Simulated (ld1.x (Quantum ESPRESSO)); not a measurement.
**Neodymium: generating and testing a PAW potential**

Do these settings give a usable potential? It is generated, then checked for transferability, scattering, ghosts and hardness.

Program: ld1.x (Quantum ESPRESSO) 7.5. Reference atom: PBE, scalar-relativistic, spherical and spin-unpolarised. All values are calculated.

## 1. The atom and the settings

Typed settings, in words:

| Property | Result |
| --- | --- |
| element | neodymium (Nd, Z = 60) |
| type | PAW |
| frozen core | [Kr] 4d10 |
| valence charge | 14 |
| reference configuration | 4f4 5s2 5p6 5d0 6s2 6p0 |
| partial waves | 5s (bound): rcut 1.90, rcutus 2.40 bohr; 6s (bound): rcut 1.90, rcutus 2.40 bohr; 5p (bound): rcut 2.65, rcutus 2.92 bohr; 6p (bound, empty): rcut 2.65, rcutus 2.92 bohr; 5d (bound, empty): rcut 2.30, rcutus 2.65 bohr; 5d channel at 0.7 Ry: rcut 2.30, rcutus 2.65 bohr; 4f (bound): rcut 1.15, rcutus 1.40 bohr; 4f channel at 2.2 Ry: rcut 1.15, rcutus 1.40 bohr |
| local potential | all-electron potential smoothed inside 3.25 bohr (lloc = -1) |
| core correction | Bessel-smoothed model core, default radius (core density twice the valence density) |
| augmentation charge | PSQ, inside the norm-conserving radii |

The outer shells as boxes (Hund's rule for the drawing; the calculation is spin-unpolarised):

```
[Kr] core
4d [↑↓][↑↓][↑↓][↑↓][↑↓]
4f [↑ ][↑ ][↑ ][↑ ][  ][  ][  ]
5s [↑↓]
5p [↑↓][↑↓][↑↓]
5d [  ][  ][  ][  ][  ]
6s [↑↓]
6p [  ][  ][  ]
```

An earlier all-electron run gives the scale for the radii.

All-electron outer shells of the reference configuration (PBE, scalar-relativistic, ld1.x):

```json
{"shell": "4p", "level (eV)": "-225.97", "outermost node (bohr)": "0.32", "outermost maximum (bohr)": "0.59"}
{"shell": "4d", "level (eV)": "-116.67", "outermost node (bohr)": "0.29", "outermost maximum (bohr)": "0.62"}
{"shell": "5s", "level (eV)": "-40.46", "outermost node (bohr)": "0.72", "outermost maximum (bohr)": "1.32"}
{"shell": "5p", "level (eV)": "-22.09", "outermost node (bohr)": "0.77", "outermost maximum (bohr)": "1.50"}
{"shell": "6s", "level (eV)": "-3.50", "outermost node (bohr)": "1.77", "outermost maximum (bohr)": "3.78"}
{"shell": "5d", "level (eV)": "-1.92", "outermost node (bohr)": "0.88", "outermost maximum (bohr)": "2.24"}
{"shell": "4f", "level (eV)": "-1.75", "outermost node (bohr)": "–", "outermost maximum (bohr)": "0.67"}
{"shell": "6p", "level (eV)": "-1.23", "outermost node (bohr)": "2.14", "outermost maximum (bohr)": "5.04"}
```

## 2. Generating the potential

Nd.in

```
 &input
   title='Nd', zed=60., rel=1, dft='PBE', iswitch=3,
   config='[Xe] 4f4 5d0 6s2 6p0',
   nld=4, rlderiv=3.55, eminld=-5.0, emaxld=5.0, deld=0.02
 /
 &inputp
   pseudotype=3, lpaw=.true., tm=.true., lloc=-1, rcloc=3.25,
   nlcc=.true., new_core_ps=.true.,
   which_augfun='PSQ', rmatch_augfun_nc=.true.,
   file_pseudopw='Nd.UPF', file_wfcaegen='ae.wfc', file_wfcncgen='nc.wfc', file_beta='beta', file_chi='chi', file_wfcusgen='us.wfc'
 /
8
5S  1  0   2.00   0.00  1.90  2.40  0.0
6S  2  0   2.00   0.00  1.90  2.40  0.0
5P  2  1   6.00   0.00  2.65  2.92  0.0
6P  3  1   0.00   0.00  2.65  2.92  0.0
5D  3  2   0.00   0.00  2.30  2.65  0.0
5D  3  2   0.00   0.70  2.30  2.65  0.0
4F  4  3   4.00   0.00  1.15  1.40  0.0
4F  4  3   0.00   2.20  1.15  1.40  0.0
 &test
   configts(1)='4f4 5s2 5p6 5d0 6s2 6p0'
 /
```

Started as:

```console
$ ld1.x < Nd.in > Nd.out
```

Output in Nd.out (without the banner and most projector matrices):

```text
     Program LD1 v.7.5
     --------------------------- All-electron run ----------------------------

     Nd
     scalar relativistic calculation

     atomic number is 60.00
     dft =PBE   lsd =0 sic =0 latt =0  beta=0.20 tr2=1.0E-14
     Exchange-correlation= PBE
                           (   1   4   3   4   0   0   0)
     mesh =1257 r(mesh) = 100.04854 a.u. xmin = -7.00 dx = 0.01250
     1 Ry =  13.60569312 eV, c = 137.03599908

     n l     nl                  e(Ry)          e(Ha)          e(eV)
     1 0     1S 1( 2.00)     -3190.1189     -1595.0594    -43403.7785
     2 0     2S 1( 2.00)      -515.9784      -257.9892     -7020.2431
     2 1     2P 1( 6.00)      -461.2298      -230.6149     -6275.3515
     3 0     3S 1( 2.00)      -111.9436       -55.9718     -1523.0700
     3 1     3P 1( 6.00)       -94.6801       -47.3401     -1288.1884
     4 0     4S 1( 2.00)       -22.2614       -11.1307      -302.8824
     4 1     4P 1( 6.00)       -16.6084        -8.3042      -225.9694
     3 2     3D 1(10.00)       -70.7413       -35.3706      -962.4844
     5 0     5S 1( 2.00)        -2.9740        -1.4870       -40.4628
     5 1     5P 1( 6.00)        -1.6235        -0.8117       -22.0885
     4 2     4D 1(10.00)        -8.5754        -4.2877      -116.6739
     4 3     4F 1( 4.00)        -0.1287        -0.0644        -1.7511
     5 2     5D 1( 0.00)        -0.1409        -0.0705        -1.9173
     6 0     6S 1( 2.00)        -0.2574        -0.1287        -3.5017
     6 1     6P 1( 0.00)        -0.0905        -0.0453        -1.2318

     final scf error:  2.1E-15 reached in  33 iterations

     Etot =  -19247.976098 Ry,   -9623.988049 Ha, -261882.056035 eV

     Ekin =   20487.125564 Ry,   10243.562782 Ha,  278741.543394 eV
     Encl =  -46749.361189 Ry,  -23374.680594 Ha, -636057.462031 eV
     Eh   =    7458.516287 Ry,    3729.258143 Ha,  101478.283748 eV
     Exc  =    -444.256760 Ry,    -222.128380 Ha,   -6044.421145 eV

     normalization and overlap integrals

     s(1S/1S) =  1.000000  <r> =   0.0236  <r2> =    0.0008  r(max) =   0.0151
     s(2S/2S) =  1.000000  <r> =   0.1010  <r2> =    0.0120  r(max) =   0.0857
     s(2P/2P) =  1.000000  <r> =   0.0888  <r2> =    0.0096  r(max) =   0.0693
     s(3S/3S) =  1.000000  <r> =   0.2663  <r2> =    0.0810  r(max) =   0.2449
     s(3P/3P) =  1.000000  <r> =   0.2645  <r2> =    0.0811  r(max) =   0.2389
     s(4S/4S) =  1.000000  <r> =   0.6073  <r2> =    0.4161  r(max) =   0.5659
     s(4P/4P) =  1.000000  <r> =   0.6431  <r2> =    0.4703  r(max) =   0.5875
     s(3D/3D) =  1.000000  <r> =   0.2417  <r2> =    0.0688  r(max) =   0.1956
     s(5S/5S) =  1.000000  <r> =   1.4729  <r2> =    2.4409  r(max) =   1.3240
     s(5P/5P) =  1.000000  <r> =   1.7289  <r2> =    3.3995  r(max) =   1.5003
     s(4D/4D) =  1.000000  <r> =   0.7070  <r2> =    0.5802  r(max) =   0.6176
     s(4F/4F) =  1.000001  <r> =   1.1296  <r2> =    1.8440  r(max) =   0.6657
     s(5D/5D) =  1.000000  <r> =   3.3226  <r2> =   13.7749  r(max) =   2.2382
     s(6S/6S) =  1.000000  <r> =   4.4360  <r2> =   22.3352  r(max) =   3.7835
     s(6P/6P) =  1.000000  <r> =   6.1391  <r2> =   43.2793  r(max) =   5.0438

     ------------------------ End of All-electron run ------------------------

     --------------------- Generating PAW atomic setup --------------------

      Generating local potential from pseudized AE potential:
      Matching radius rcloc =   3.2500

      Local pseudo, rcloc= 3.257 Estimated cut-off energy=     2.29 Ry

      Computing core charge for nlcc:

       r > 0.99 : true rho core
      Core charge pseudized with two Bessel functions
      Integrated core pseudo-charge :  23.52
      Wfc-us  5S rcutus= 2.412  Estimated cut-off energy=     9.54 Ry
      Wfc-us  6S rcutus= 2.412  Estimated cut-off energy=    19.23 Ry
      Wfc-us  5P rcutus= 2.947  Estimated cut-off energy=     9.97 Ry
      Wfc-us  6P rcutus= 2.947  Estimated cut-off energy=    18.60 Ry
      Wfc-us  5D rcutus= 2.666  Estimated cut-off energy=    15.82 Ry
      Wfc-us  5D rcutus= 2.666  Estimated cut-off energy=    19.14 Ry
      Wfc-us  4F rcutus= 1.392  Estimated cut-off energy=    81.20 Ry
      Wfc-us  4F rcutus= 1.392  Estimated cut-off energy=   131.51 Ry

     Required augmentation: PSQ   radius:    2.920000

     Q pseudized with Bessel functions
     Expected ecutrho=     439.6683 due to l1=  3   l2=  3

     Estimated PAW energy = -536.963303 Ryd

     The PAW screened D coefficients
     0.44877     0.59629     0.00000     0.00000     0.00000     0.00000
     0.00000     0.00000
     0.59629     0.18170     0.00000     0.00000     0.00000     0.00000
     0.00000     0.00000
     0.00000     0.00000    -1.01992     0.00079     0.00000     0.00000
     0.00000     0.00000
     0.00000     0.00000     0.00079    -0.17169     0.00000     0.00000
     0.00000     0.00000
     0.00000     0.00000     0.00000     0.00000    -0.19731    -0.17952
     0.00000     0.00000
     0.00000     0.00000     0.00000     0.00000    -0.17952    -0.15863
     0.00000     0.00000
     0.00000     0.00000     0.00000     0.00000     0.00000     0.00000
    -4.81270    -3.14165
     0.00000     0.00000     0.00000     0.00000     0.00000     0.00000
    -3.14165    -4.28988

     The PAW descreened D coefficients (US)
    -1.46498    -0.54868     0.00000     0.00000     0.00000     0.00000
     0.00000     0.00000
    -0.54868    -0.59021     0.00000     0.00000     0.00000     0.00000
     0.00000     0.00000
     0.00000     0.00000     0.86778    -0.47333     0.00000     0.00000
     0.00000     0.00000
     0.00000     0.00000    -0.47333    -0.95360     0.00000     0.00000
     0.00000     0.00000
     0.00000     0.00000     0.00000     0.00000    -0.09587    -0.07802
     0.00000     0.00000
     0.00000     0.00000     0.00000     0.00000    -0.07802    -0.05263
     0.00000     0.00000
     0.00000     0.00000     0.00000     0.00000     0.00000     0.00000
    -2.39284    -1.79036
     0.00000     0.00000     0.00000     0.00000     0.00000     0.00000
    -1.79036    -3.54855

     ------------------- End of pseudopotential generation -------------------

     [... the all-electron block is printed once more ...]


     Computing logarithmic derivative in   3.53221
     Computing logarithmic derivative in   3.53221
     Computing the partial wave expansion
     R is outside the sphere for l=    0 j= 0.00
     R is outside the sphere for l=    0 j= 0.00
     R is outside the sphere for l=    1 j= 0.00
     R is outside the sphere for l=    1 j= 0.00
     R is outside the sphere for l=    2 j= 0.00
     R is outside the sphere for l=    2 j= 0.00
     R is outside the sphere for l=    3 j= 0.00
     R is outside the sphere for l=    3 j= 0.00

     ---------------------- Testing the pseudopotential ----------------------

     Nd
     scalar relativistic calculation

     atomic number is 60.00   valence charge is 14.00
     dft = SLA  PW   PBX  PBC   lsd =0 sic =0 latt =0  beta=0.20 tr2=1.0E-14
     mesh =1257 r(mesh) = 100.04854 xmin = -7.00 dx = 0.01250

     n l     nl             e AE (Ry)        e PS (Ry)    De AE-PS (Ry)
     4 3     4F   1( 4.00)       -0.12871       -0.12879        0.00008
     1 0     5S   1( 2.00)       -2.97396       -2.97404        0.00007
     2 1     5P   1( 6.00)       -1.62347       -1.62354        0.00006
     3 2     5D   1( 0.00)       -0.14092       -0.14096        0.00004
     2 0     6S   1( 2.00)       -0.25737       -0.25740        0.00003
     3 1     6P   1( 0.00)       -0.09054       -0.09057        0.00003

     eps = 6.8E-15  iter =  8

     Etot =  -19247.976098 Ry,   -9623.988049 Ha, -261882.056035 eV
     Etotps =  -536.963308 Ry,    -268.481654 Ha,   -7305.757987 eV

     Ekin =     221.082009 Ry,     110.541004 Ha,    3007.973969 eV
     Encl =    -415.052335 Ry,    -207.526167 Ha,   -5647.074699 eV
     Ehrt =     101.263665 Ry,      50.631833 Ha,    1377.762352 eV
     Ecxc =    -444.256647 Ry,    -222.128324 Ha,   -6044.419609 eV
     (Ecc =     -73.658270 Ry,     -36.829135 Ha,   -1002.171812 eV)

     ---------------------- End of pseudopotential test ----------------------
```

Run time: 4.2 s. Hardware: 1 thread of AMD EPYC 7R43, shared host. (Generation and the later configuration tests together.)

Partial waves on a coarse radial grid (AE all-electron, PS pseudo):

```tsv
r (bohr)	5d AE	5d PS
0.146	0.1510	0.0010
0.292	-0.0143	0.0076
0.438	-0.2021	0.0245
0.584	-0.2274	0.0548
0.730	-0.1383	0.0993
0.876	-0.0047	0.1568
1.022	0.1317	0.2236
1.168	0.2525	0.2951
1.314	0.3513	0.3656
1.460	0.4280	0.4300
1.606	0.4843	0.4840
1.752	0.5233	0.5249
1.898	0.5483	0.5522
2.044	0.5621	0.5668
2.190	0.5674	0.5710
2.336	0.5662	0.5681
2.482	0.5603	0.5607
2.628	0.5509	0.5509
2.774	0.5391	0.5391
2.920	0.5256	0.5256
3.066	0.5111	0.5111
3.212	0.4960	0.4960
3.358	0.4806	0.4806
3.504	0.4650	0.4650
3.650	0.4495	0.4495
3.796	0.4340	0.4340
```

## 3. Transferability test

Nd.test.in

```
 &input
   title='Nd', zed=60., rel=1, dft='PBE', iswitch=2,
   config='[Xe] 4f4 5d0 6s2 6p0'
 /
 &test
   file_pseudo='Nd.UPF', nconf=8,
   configts(1)='4f4 5s2 5p6 5d0 6s2 6p0',
   configts(2)='4f4 5s2 5p6 5d0 6s1 6p0',
   configts(3)='4f4 5s2 5p6 5d0 6s0 6p0',
   configts(4)='4f3 5s2 5p6 5d0 6s0 6p0',
   configts(5)='4f5 5s2 5p6 5d0 6s0 6p0',
   configts(6)='4f4 5s2 5p6 5d0 6s1 6p1',
   configts(7)='4f4 5s2 5p5 5d0 6s2 6p0',
   configts(8)='4f4 5s2 5p6 5d0 6s0 6p1'
 /
```

Started as:

```console
$ ld1.x < Nd.test.in > Nd.test.out
```

Nd.test.out, the pseudopotential blocks, each with the warnings that came before it:

```text
     ---------------------- Testing the pseudopotential ----------------------

     Nd
     scalar relativistic calculation

     atomic number is 60.00   valence charge is 14.00
     dft =SLA  PW   PBX  PBC   lsd =0 sic =0 latt =0  beta=0.20 tr2=1.0E-14
     mesh =1257 r(mesh) = 100.04854 xmin = -7.00 dx = 0.01250

     n l     nl             e AE (Ry)        e PS (Ry)    De AE-PS (Ry)
     4 3     4F   1( 4.00)       -0.12871       -0.12879        0.00008
     1 0     5S   1( 2.00)       -2.97396       -2.97404        0.00007
     2 1     5P   1( 6.00)       -1.62347       -1.62354        0.00006
     3 2     5D   1( 0.00)       -0.14092       -0.14096        0.00004
     2 0     6S   1( 2.00)       -0.25737       -0.25740        0.00003
     3 1     6P   1( 0.00)       -0.09054       -0.09057        0.00003

     eps = 7.3E-15  iter =  8

     Etot =  -19247.976098 Ry,   -9623.988049 Ha, -261882.056035 eV
     Etotps =  -536.963308 Ry,    -268.481654 Ha,   -7305.757987 eV

     Ekin =     221.082009 Ry,     110.541005 Ha,    3007.973970 eV
     Encl =    -415.052335 Ry,    -207.526167 Ha,   -5647.074699 eV
     Ehrt =     101.263665 Ry,      50.631833 Ha,    1377.762351 eV
     Ecxc =    -444.256647 Ry,    -222.128324 Ha,   -6044.419609 eV
     (Ecc =     -73.658270 Ry,     -36.829135 Ha,   -1002.171812 eV)

     ---------------------- End of pseudopotential test ----------------------

     ---------------------- Testing the pseudopotential ----------------------

     Nd
     [...]
     n l     nl             e AE (Ry)        e PS (Ry)    De AE-PS (Ry)
     4 3     4F   1( 4.00)       -0.56207       -0.56137       -0.00071
     1 0     5S   1( 2.00)       -3.41257       -3.41247       -0.00010
     2 1     5P   1( 6.00)       -2.06109       -2.06110        0.00001
     3 2     5D   1( 0.00)       -0.53759       -0.53753       -0.00006
     2 0     6S   1( 1.00)       -0.60255       -0.60252       -0.00003
     3 1     6P   1( 0.00)       -0.38499       -0.38499       -0.00000

     eps = 6.1E-15  iter = 10

     Etot =  -19247.549946 Ry,   -9623.774973 Ha, -261876.257938 eV
     Etotps =  -536.536988 Ry,    -268.268494 Ha,   -7299.957605 eV
     dEtot_ae =       0.426152 Ry
     dEtot_ps =       0.426320 Ry,   Delta E=      -0.000168 Ry

     [...]
     ---------------------- End of pseudopotential test ----------------------

     ---------------------- Testing the pseudopotential ----------------------

     Nd
     [...]
     n l     nl             e AE (Ry)        e PS (Ry)    De AE-PS (Ry)
     4 3     4F   1( 4.00)       -1.07123       -1.07026       -0.00097
     1 0     5S   1( 2.00)       -3.92700       -3.92687       -0.00014
     2 1     5P   1( 6.00)       -2.57111       -2.57143        0.00032
     3 2     5D   1( 0.00)       -0.99726       -0.99708       -0.00018
     2 0     6S   1( 0.00)       -0.98448       -0.98445       -0.00002
     3 1     6P   1( 0.00)       -0.70745       -0.70748        0.00003

     eps = 4.3E-15  iter = 15

     Etot =  -19246.757139 Ry,   -9623.378569 Ha, -261865.471244 eV
     Etotps =  -535.743973 Ry,    -267.871986 Ha,   -7289.168084 eV
     dEtot_ae =       1.218960 Ry
     dEtot_ps =       1.219335 Ry,   Delta E=      -0.000376 Ry

     [...]
     ---------------------- End of pseudopotential test ----------------------

     BEWARE! Errors in PS-KS equations
     Warning: n=1, l=0 expected 0 nodes, found 1
     Warning: n=2, l=0 expected 1 nodes, found 2
     Warning: n=2, l=1 expected 0 nodes, found 1
     ---------------------- Testing the pseudopotential ----------------------

     Nd
     [...]
     n l     nl             e AE (Ry)        e PS (Ry)    De AE-PS (Ry)
     4 3     4F   1( 3.00)       -2.26253       -2.52049        0.25796  !
     1 0     5S   1( 2.00)       -4.95712       -6.40675        1.44964  !
     2 1     5P   1( 6.00)       -3.53154       -3.53154        0.00000
     3 2     5D   1( 0.00)       -1.77290       -1.77290        0.00000
     2 0     6S   1( 0.00)       -1.56798       -1.56798        0.00000
     3 1     6P   1( 0.00)       -1.21126       -1.21126        0.00000

     eps = 3.7E-20  iter =  6

     Etot =  -19245.107187 Ry,   -9622.553593 Ha, -261843.022501 eV
     Etotps =  -463.187567 Ry,    -231.593784 Ha,   -6301.987898 eV
     dEtot_ae =       2.868912 Ry
     dEtot_ps =      73.775741 Ry,   Delta E=     -70.906829 Ry

     [...]
     ---------------------- End of pseudopotential test ----------------------
```

5 tests gave no usable energy difference (4f3 5s2 5p6 5d0 6s0 6p0; 4f5 5s2 5p6 5d0 6s0 6p0; 4f4 5s2 5p6 5d0 6s1 6p1; 4f4 5s2 5p5 5d0 6s2 6p0; others); the test run stopped with "negative rho".

Excitation and ionisation energies from 4f4 5s2 5p6 5d0 6s2 6p0, with the error of the potential.

```csv
valence configuration,charge,ΔE all-electron (eV),error AE − PS (meV)
4f4 5s2 5p6 5d0 6s1 6p0,+1,5.798,-2.3
4f4 5s2 5p6 5d0 6s0 6p0,+2,16.585,-5.1
```

## 4. Does it scatter like the atom?

Taken from the files of the generation run. The phase is arctan(r·u′/u) with u = r·R, unwrapped, with energies in Ry. A pole is an energy at which the radial function vanishes at the test radius. The pseudo phase is shifted by a multiple of π to meet the all-electron one at the reference energy. Levels narrower than the energy grid can be missing from the poles. The last column is the largest difference on the grid between −1 and +1 Ry.

| channel | radius (bohr) | reference (Ry) | poles AE | poles PS | window around the reference with phases within 0.05 rad (Ry) | largest difference near zero (rad) |
| --- | --- | --- | --- | --- | --- | --- |
| s | 3.53 | -0.26 | -2.96, 1.34 | -2.96, 1.31, 4.71 | below 2.5 | 0.003 |
| p | 3.53 | -0.09 | -1.56, 2.27 | -1.56, 1.83 | below 1.6 | 0.044 |
| d | 3.53 | -0.14 | 0.31, 3.99 | 0.31, 4.02 | the whole range | 0.000 |
| f | 3.53 | -0.13 | -0.10, 2.42 | -0.10, 2.42 | below 3.9 | 0.007 |

Phases (rad) along the scan:

```tsv
E (Ry)	p AE	p PS	d AE	d PS
-5.00	1.437	1.437	1.443	1.443
-4.48	1.429	1.428	1.435	1.435
-3.96	1.418	1.417	1.426	1.426
-3.44	1.404	1.403	1.415	1.415
-2.92	1.384	1.384	1.401	1.401
-2.40	1.352	1.351	1.382	1.382
-1.88	1.236	1.235	1.354	1.354
-1.36	-1.730	-1.731	1.308	1.308
-0.84	-1.844	-1.845	1.202	1.202
-0.32	-1.988	-1.988	0.532	0.532
0.20	-2.459	-2.462	-1.497	-1.497
0.72	-3.996	-4.040	-1.730	-1.730
1.24	-4.493	-4.533	-1.940	-1.940
1.76	-4.637	-4.695	-2.744	-2.742
2.28	-4.713	-4.830	-4.244	-4.242
2.80	-4.771	-5.236	-4.536	-4.534
3.32	-4.832	-7.415	-4.639	-4.637
3.84	-4.925	-7.701	-4.699	-4.696
4.36	-5.164	-7.780	-4.745	-4.741
4.88	-6.542	-7.823	-4.791	-4.785
```

## 5. Cutoff and ghost test in a Bessel basis

A separate test, outside the generator: the pseudo-atom's Hamiltonian at the reference potential is diagonalised in spherical Bessel functions j_l(qr) that vanish at 20 bohr, with q² up to the cutoff.

All-electron valence levels (Ry): 5s -2.9740, 6s -0.2574, 5p -1.6235, 6p -0.0905, 5d -0.1409, 4f -0.1287. The lowest levels of each channel (Ry) by cutoff; the last column sums, over occupied levels, occupation times the distance from the level at 400 Ry. A positive value at high cutoff is not a bound level.

```tsv
cutoff (Ry)	s #1	s #2	p #1	p #2	d #1	f #1	Σ f·Δε (mRy)
8	-2.9710	-0.2463	-1.6215	-0.0753	-0.1256	0.0888	912.2
18	-2.9739	-0.2580	-1.6235	-0.0906	-0.1414	0.0888	870.7
35	-2.9740	-0.2581	-1.6236	-0.0908	-0.1415	0.0814	840.8
55	-2.9740	-0.2581	-1.6236	-0.0908	-0.1415	-0.1067	88.5
70	-2.9740	-0.2581	-1.6236	-0.0908	-0.1415	-0.1269	7.7
90	-2.9740	-0.2581	-1.6236	-0.0908	-0.1415	-0.1277	4.5
110	-2.9740	-0.2581	-1.6236	-0.0908	-0.1415	-0.1286	0.9
140	-2.9740	-0.2581	-1.6236	-0.0908	-0.1415	-0.1287	0.5
400	-2.9740	-0.2581	-1.6236	-0.0908	-0.1415	-0.1288	0.0
```

The sum stays within 10 mRy from 70 Ry and within 1 mRy from 110 Ry. The sum leaves out empty levels, which can need more. Ghost test: no level below the all-electron spectrum of its channel (s, p, d, f tested).

## 6. Summary of results

| quantity | value |
| --- | --- |
| cutoffs for 10 and 1 mRy, occupied levels | 70 Ry and 110 Ry |
| bound ghosts | none found |
| largest test error (AE − PS) | -5.1 meV, for 4f4 5s2 5p6 5d0 6s0 6p0 (5 tests unsolved) |
| largest phase difference near zero energy, channels read | 0.044 rad |
| lowest eigenvalue of the overlap (Bessel basis) | 0.101 (p) |
| density cutoff estimated by the generator | 440 Ry |

What this shows: By total energies transferability is good where solved: the largest error is 5.1 meV on 16.6 eV, for 4f4 5s2 5p6 5d0 6s0 6p0. The test run broke off, so later configurations gave nothing; the verdict rests on few tests. It counts as of middling hardness, with 70 Ry needed at the looser tolerance. The slowest occupied level is 4f: taken alone it needs 100 Ry to come within 1 mRy, against 15 Ry for 6s. The Bessel-basis test finds no level below the valence levels. Near zero energy the largest phase difference among the channels read is 0.04 rad, in the p channel. In the p channel the atom's pole at 2.27 Ry sits lower, at 1.83 Ry, in the pseudo curve.
